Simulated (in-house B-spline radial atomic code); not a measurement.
# Cf²⁰⁺: excited configurations in jj coupling

Aim: the energies of several excited configurations of Cf²⁰⁺ above a reference configuration, each from its own self-consistent run.

Method: Dirac-Hartree-Fock, average of configuration, Fermi nucleus, basis-set limit. Code: in-house B-spline radial atomic code version 1.

### 1 What is computed

- element: californium (Z = 98)
- charge: +20
- electrons: 78
- configuration: 1s2 2s2 2p6 3s2 3p6 3d10 4s2 4p6 4d10 4f14 5s2 5p6 5d10
- Hamiltonian: Dirac-Coulomb
- nucleus: Fermi, rms radius 5.843 fm

Input settings:

```ini
Z = 98
electrons = 78.0
configuration = 1s2 2s2 2p6 3s2 3p6 3d10 4s2 4p6 4d10 4f14 5s2 5p6 5d10
hamiltonian = dirac
method = hf
spin_polarised = False
nucleus = fermi
rms_radius = 5.843482606682491
mass_number = 251
atomic_mass = 251.079587171
speed_of_light = 137.035999084
```

From the earlier run of the reference: total energy -32935.540716 hartree. Levels, eight at most:

| orbital | occupation | energy (eV) | <r> (bohr) |
| --- | --- | --- | --- |
| 4d5/2 | 6 | -1391.55 | 0.3267 |
| 4f5/2 | 6 | -993.83 | 0.3106 |
| 4f7/2 | 8 | -977.11 | 0.3157 |
| 5s1/2 | 2 | -852.99 | 0.5835 |
| 5p1/2 | 2 | -771.35 | 0.5986 |
| 5p3/2 | 4 | -679.73 | 0.6635 |
| 5d3/2 | 4 | -552.30 | 0.7058 |
| 5d5/2 | 6 | -537.31 | 0.7261 |

### 2 Configuration 1s2 2s2 2p6 3s2 3p6 3d10 4s2 4p6 4d10 4f-5 4f+8 5s2 5p6 5d10 9s1

In configurations, a minus sign after the shell means j = l − 1/2 and a plus sign j = l + 1/2; the count of electrons follows.

The settings differ from step 1 so:

```diff
@@ -2,3 +2,3 @@
 electrons = 78.0
-configuration = 1s2 2s2 2p6 3s2 3p6 3d10 4s2 4p6 4d10 4f14 5s2 5p6 5d10
+configuration = 1s2 2s2 2p6 3s2 3p6 3d10 4s2 4p6 4d10 4f-5 4f+8 5s2 5p6 5d10 9s1
 hamiltonian = dirac
```

From the run's result record (rounded, not every field):

```text
status: converged
iterations: 9
energy [hartree]: {"total": -32904.0475642, "kinetic": 41775.0837578, "nuclear": -84919.5029718, "coulomb": 10743.205248, "exact_exchange": -502.833598252}
breit [hartree]: {"gaunt": 53.01117, "retardation": -5.545854, "frequency_dependence": -1.369407}
qed [hartree]: {"self_energy": 44.86016, "uehling": -12.38676, "wichmann_kroll": 0.7055787}
recoil [hartree]: 0.03966188
total_with_corrections [hartree]: -32824.733015
orbitals [hartree, bohr; first row names the columns]:
  - ["name", "occ", "eps", "<r>"]
  - ["1s1/2", 2.0, -5015.1172, 0.0124]
  - ["2s1/2", 2.0, -981.99392, 0.05115]
  - ["2p1/2", 2.0, -948.7391, 0.041068]
  - ["2p3/2", 4.0, -755.06059, 0.052116]
  - ["3s1/2", 2.0, -269.77105, 0.13346]
  - ["3p1/2", 2.0, -254.56803, 0.12497]
  - ["3p3/2", 4.0, -208.79629, 0.14465]
  - ["3d3/2", 4.0, -185.21254, 0.12439]
  - ["3d5/2", 6.0, -176.43267, 0.13014]
  - ["4s1/2", 2.0, -85.872029, 0.28731]
  - ["4p1/2", 2.0, -78.80187, 0.28457]
  - ["4p3/2", 4.0, -66.246391, 0.32062]
  - ["4d3/2", 4.0, -55.061861, 0.31451]
  - ["4d5/2", 6.0, -52.906053, 0.32485]
  - ["4f5/2", 5.0, -38.326556, 0.30768]
  - ["4f7/2", 8.0, -37.750652, 0.31253]
  - ["5s1/2", 2.0, -32.555315, 0.57776]
  - ["5p1/2", 2.0, -29.520478, 0.592]
  - ["5p3/2", 4.0, -26.058547, 0.65512]
  - ["5d3/2", 4.0, -21.308003, 0.69413]
  - ["5d5/2", 6.0, -20.74308, 0.71343]
  - ["9s1/2", 1.0, -4.6922834, 3.3758]
sum_r [bohr^k]: {"-1": 866.7721, "1": 27.85641, "2": 25.55558}
energy_minus_base [hartree]: 31.4931522
energy_minus_base_with_corrections [hartree]: 31.4964049
```

Run time: 0.89 s. Hardware: 1 thread, shared host.

energy_minus_base is the energy less that of the reference run.

### 3 1s2 2s2 2p6 3s2 3p6 3d10 4s2 4p6 4d10 4f14 5s2 5p6 5d-3 5d+6 9p-1

The settings differ from step 2 so:

```diff
@@ -2,3 +2,3 @@
 electrons = 78.0
-configuration = 1s2 2s2 2p6 3s2 3p6 3d10 4s2 4p6 4d10 4f-5 4f+8 5s2 5p6 5d10 9s1
+configuration = 1s2 2s2 2p6 3s2 3p6 3d10 4s2 4p6 4d10 4f14 5s2 5p6 5d-3 5d+6 9p-1
 hamiltonian = dirac
```

Main fields:

```text
status: converged
iterations: 9
energy [hartree]: {"total": -32919.7525308, "kinetic": 41787.2093306, "nuclear": -85005.1416093, "coulomb": 10803.4498587, "exact_exchange": -505.270110876}
breit [hartree]: {"gaunt": 53.00186, "retardation": -5.542195, "frequency_dependence": -1.368466}
qed [hartree]: {"self_energy": 44.85034, "uehling": -12.38497, "wichmann_kroll": 0.7054811}
recoil [hartree]: 0.03963532
total_with_corrections [hartree]: -32840.4508473
orbitals [hartree, bohr; first row names the columns]:
  - ["name", "occ", "eps", "<r>"]
  - ["1s1/2", 2.0, -5014.216, 0.0124]
  - ["2s1/2", 2.0, -981.00198, 0.051147]
  - ["2p1/2", 2.0, -947.76548, 0.041065]
  - ["2p3/2", 4.0, -754.06903, 0.052111]
  - ["3s1/2", 2.0, -268.66376, 0.13347]
  - ["3p1/2", 2.0, -253.49525, 0.12499]
  - ["3p3/2", 4.0, -207.68684, 0.14467]
  - ["3d3/2", 4.0, -184.16895, 0.12446]
  - ["3d5/2", 6.0, -175.31397, 0.13015]
  - ["4s1/2", 2.0, -85.028186, 0.288]
  - ["4p1/2", 2.0, -78.001118, 0.28536]
  - ["4p3/2", 4.0, -65.481244, 0.32172]
  - ["4d3/2", 4.0, -54.383018, 0.31627]
  - ["4d5/2", 6.0, -52.143375, 0.32645]
  - ["4f5/2", 6.0, -37.520436, 0.31008]
  - ["4f7/2", 8.0, -36.915023, 0.31522]
  - ["5s1/2", 2.0, -32.206693, 0.58121]
  - ["5p1/2", 2.0, -29.121214, 0.59547]
  - ["5p3/2", 4.0, -25.802117, 0.65975]
  - ["5d3/2", 3.0, -21.095459, 0.69961]
  - ["5d5/2", 6.0, -20.544908, 0.71964]
  - ["9p1/2", 1.0, -4.4658858, 3.5023]
sum_r [bohr^k]: {"-1": 867.6459, "1": 27.74303, "2": 26.2872}
energy_minus_base [hartree]: 15.7881856
energy_minus_base_with_corrections [hartree]: 15.7785726
```

Wall time 0.92 s (1 thread, shared host).

### 4 Run with 1s2 2s2 2p6 3s2 3p6 3d10 4s2 4p6 4d-3 4d+6 4f14 5s2 5p6 5d10 8p+1

The settings differ from step 3 so:

```diff
@@ -2,3 +2,3 @@
 electrons = 78.0
-configuration = 1s2 2s2 2p6 3s2 3p6 3d10 4s2 4p6 4d10 4f14 5s2 5p6 5d-3 5d+6 9p-1
+configuration = 1s2 2s2 2p6 3s2 3p6 3d10 4s2 4p6 4d-3 4d+6 4f14 5s2 5p6 5d10 8p+1
 hamiltonian = dirac
```

Main fields:

```text
status: converged
iterations: 9
energy [hartree]: {"total": -32888.2539396, "kinetic": 41753.9346423, "nuclear": -84887.7175124, "coulomb": 10747.2236776, "exact_exchange": -501.69474713}
breit [hartree]: {"gaunt": 52.93324, "retardation": -5.535259, "frequency_dependence": -1.370302}
qed [hartree]: {"self_energy": 44.85877, "uehling": -12.38655, "wichmann_kroll": 0.7055692}
recoil [hartree]: 0.03966353
total_with_corrections [hartree]: -32809.0088043
orbitals [hartree, bohr; first row names the columns]:
  - ["name", "occ", "eps", "<r>"]
  - ["1s1/2", 2.0, -5015.4409, 0.0124]
  - ["2s1/2", 2.0, -982.19295, 0.051144]
  - ["2p1/2", 2.0, -948.94206, 0.041062]
  - ["2p3/2", 4.0, -755.27183, 0.052107]
  - ["3s1/2", 2.0, -269.67206, 0.13343]
  - ["3p1/2", 2.0, -254.50536, 0.12495]
  - ["3p3/2", 4.0, -208.68252, 0.14461]
  - ["3d3/2", 4.0, -185.14406, 0.12453]
  - ["3d5/2", 6.0, -176.3456, 0.13008]
  - ["4s1/2", 2.0, -85.701134, 0.28737]
  - ["4p1/2", 2.0, -78.515875, 0.28461]
  - ["4p3/2", 4.0, -66.113869, 0.32071]
  - ["4d3/2", 3.0, -55.058038, 0.31618]
  - ["4d5/2", 6.0, -52.801645, 0.32495]
  - ["4f5/2", 6.0, -38.099091, 0.30791]
  - ["4f7/2", 8.0, -37.616909, 0.31287]
  - ["5s1/2", 2.0, -32.46906, 0.57792]
  - ["5p1/2", 2.0, -29.429147, 0.59226]
  - ["5p3/2", 4.0, -25.978545, 0.65518]
  - ["5d3/2", 4.0, -21.212753, 0.69314]
  - ["5d5/2", 6.0, -20.664587, 0.71359]
  - ["8p3/2", 1.0, -5.7986217, 2.6962]
sum_r [bohr^k]: {"-1": 866.4477, "1": 27.17836, "2": 20.98518}
energy_minus_base [hartree]: 47.2867768
energy_minus_base_with_corrections [hartree]: 47.2206156
```

Wall time 0.93 s (1 thread, shared host).

### 5 Run with 1s2 2s2 2p6 3s2 3p6 3d10 4s2 4p6 4d10 4f14 5s2 5p-2 5p+3 5d10 9d-1

The settings differ from step 4 so:

```diff
@@ -2,3 +2,3 @@
 electrons = 78.0
-configuration = 1s2 2s2 2p6 3s2 3p6 3d10 4s2 4p6 4d-3 4d+6 4f14 5s2 5p6 5d10 8p+1
+configuration = 1s2 2s2 2p6 3s2 3p6 3d10 4s2 4p6 4d10 4f14 5s2 5p-2 5p+3 5d10 9d-1
 hamiltonian = dirac
```

Main fields:

```text
status: converged
iterations: 9
energy [hartree]: {"total": -32914.5249771, "kinetic": 41780.9740614, "nuclear": -84987.4230388, "coulomb": 10796.5179151, "exact_exchange": -504.593914735}
breit [hartree]: {"gaunt": 52.9821, "retardation": -5.537522, "frequency_dependence": -1.363723}
qed [hartree]: {"self_energy": 44.84252, "uehling": -12.38486, "wichmann_kroll": 0.705466}
recoil [hartree]: 0.03963256
total_with_corrections [hartree]: -32835.24136
orbitals [hartree, bohr; first row names the columns]:
  - ["name", "occ", "eps", "<r>"]
  - ["1s1/2", 2.0, -5014.3743, 0.0124]
  - ["2s1/2", 2.0, -981.10061, 0.051147]
  - ["2p1/2", 2.0, -947.88793, 0.041065]
  - ["2p3/2", 4.0, -754.15625, 0.052112]
  - ["3s1/2", 2.0, -268.75074, 0.13347]
  - ["3p1/2", 2.0, -253.59018, 0.12499]
  - ["3p3/2", 4.0, -207.76717, 0.14468]
  - ["3d3/2", 4.0, -184.27452, 0.12445]
  - ["3d5/2", 6.0, -175.39905, 0.13016]
  - ["4s1/2", 2.0, -85.10809, 0.28803]
  - ["4p1/2", 2.0, -78.104795, 0.28531]
  - ["4p3/2", 4.0, -65.548663, 0.32209]
  - ["4d3/2", 4.0, -54.502193, 0.31577]
  - ["4d5/2", 6.0, -52.225059, 0.32638]
  - ["4f5/2", 6.0, -37.622338, 0.31009]
  - ["4f7/2", 8.0, -37.002147, 0.31511]
  - ["5s1/2", 2.0, -32.19586, 0.58073]
  - ["5p1/2", 2.0, -29.265936, 0.59552]
  - ["5p3/2", 3.0, -25.872292, 0.659]
  - ["5d3/2", 4.0, -21.153653, 0.69941]
  - ["5d5/2", 6.0, -20.534196, 0.71985]
  - ["9d3/2", 1.0, -3.9163181, 3.9065]
sum_r [bohr^k]: {"-1": 867.4651, "1": 28.18277, "2": 29.72552}
energy_minus_base [hartree]: 21.0157393
energy_minus_base_with_corrections [hartree]: 20.9880599
```

It took 1.6 s on 1 thread, shared host.

### 6 Configuration 1s2 2s2 2p6 3s2 3p6 3d10 4s2 4p6 4d10 4f14 5s2 5p-2 5p+3 5d10 9p+1

The settings differ from step 5 so:

```diff
@@ -2,3 +2,3 @@
 electrons = 78.0
-configuration = 1s2 2s2 2p6 3s2 3p6 3d10 4s2 4p6 4d10 4f14 5s2 5p-2 5p+3 5d10 9d-1
+configuration = 1s2 2s2 2p6 3s2 3p6 3d10 4s2 4p6 4d10 4f14 5s2 5p-2 5p+3 5d10 9p+1
 hamiltonian = dirac
```

Main fields:

```text
status: converged
iterations: 9
energy [hartree]: {"total": -32914.8797181, "kinetic": 41781.3544039, "nuclear": -84989.4136125, "coulomb": 10797.7772527, "exact_exchange": -504.597762215}
breit [hartree]: {"gaunt": 52.98304, "retardation": -5.537777, "frequency_dependence": -1.364024}
qed [hartree]: {"self_energy": 44.84301, "uehling": -12.38487, "wichmann_kroll": 0.7054667}
recoil [hartree]: 0.03963338
total_with_corrections [hartree]: -32835.595241
orbitals [hartree, bohr; first row names the columns]:
  - ["name", "occ", "eps", "<r>"]
  - ["1s1/2", 2.0, -5014.3553, 0.0124]
  - ["2s1/2", 2.0, -981.08472, 0.051147]
  - ["2p1/2", 2.0, -947.87057, 0.041065]
  - ["2p3/2", 4.0, -754.14105, 0.052112]
  - ["3s1/2", 2.0, -268.73509, 0.13347]
  - ["3p1/2", 2.0, -253.57403, 0.12499]
  - ["3p3/2", 4.0, -207.75186, 0.14468]
  - ["3d3/2", 4.0, -184.25785, 0.12445]
  - ["3d5/2", 6.0, -175.38356, 0.13016]
  - ["4s1/2", 2.0, -85.092243, 0.28803]
  - ["4p1/2", 2.0, -78.087856, 0.28531]
  - ["4p3/2", 4.0, -65.533204, 0.32208]
  - ["4d3/2", 4.0, -54.484553, 0.31578]
  - ["4d5/2", 6.0, -52.209023, 0.32638]
  - ["4f5/2", 6.0, -37.605477, 0.31009]
  - ["4f7/2", 8.0, -36.985909, 0.31511]
  - ["5s1/2", 2.0, -32.179976, 0.58072]
  - ["5p1/2", 2.0, -29.248255, 0.59555]
  - ["5p3/2", 3.0, -25.856995, 0.65895]
  - ["5d3/2", 4.0, -21.135749, 0.69948]
  - ["5d5/2", 6.0, -20.518232, 0.71985]
  - ["9p3/2", 1.0, -4.2710665, 3.6632]
sum_r [bohr^k]: {"-1": 867.4854, "1": 27.93955, "2": 27.62692}
energy_minus_base [hartree]: 20.6609983
energy_minus_base_with_corrections [hartree]: 20.6341789
```

It took 0.9 s on 1 thread, shared host.

### 7 All configurations in order

| net move | configuration | energy above the reference (eV) | with Breit, QED, recoil (eV) | largest <r> (bohr) |
| --- | --- | --- | --- | --- |
| 5d3/2 → 9p1/2 | 1s2 2s2 2p6 3s2 3p6 3d10 4s2 4p6 4d10 4f14 5s2 5p6 5d-3 5d+6 9p-1 | 429.62 | 429.36 | 3.50 |
| 5p3/2 → 9p3/2 | 1s2 2s2 2p6 3s2 3p6 3d10 4s2 4p6 4d10 4f14 5s2 5p-2 5p+3 5d10 9p+1 | 562.21 | 561.48 | 3.66 |
| 5p3/2 → 9d3/2 | 1s2 2s2 2p6 3s2 3p6 3d10 4s2 4p6 4d10 4f14 5s2 5p-2 5p+3 5d10 9d-1 | 571.87 | 571.11 | 3.91 |
| 4f5/2 → 9s | 1s2 2s2 2p6 3s2 3p6 3d10 4s2 4p6 4d10 4f-5 4f+8 5s2 5p6 5d10 9s1 | 856.97 | 857.06 | 3.38 |
| 4d3/2 → 8p3/2 | 1s2 2s2 2p6 3s2 3p6 3d10 4s2 4p6 4d-3 4d+6 4f14 5s2 5p6 5d10 8p+1 | 1286.74 | 1284.94 | 2.70 |

**Reading.** The energies run from 429.62 eV (5d3/2 → 9p1/2) to 1286.74 eV (4d3/2 → 8p3/2). 4 of them lie more than 2 % above the ionisation threshold that Koopmans' theorem gives (537.31 eV), where such states can decay by emitting an electron. Two partly filled shells share a symmetry and can mix in the average, which may lower the energy, for: 5p3/2 → 9p3/2. These are averages over configurations, without correlation, not spectroscopic levels.
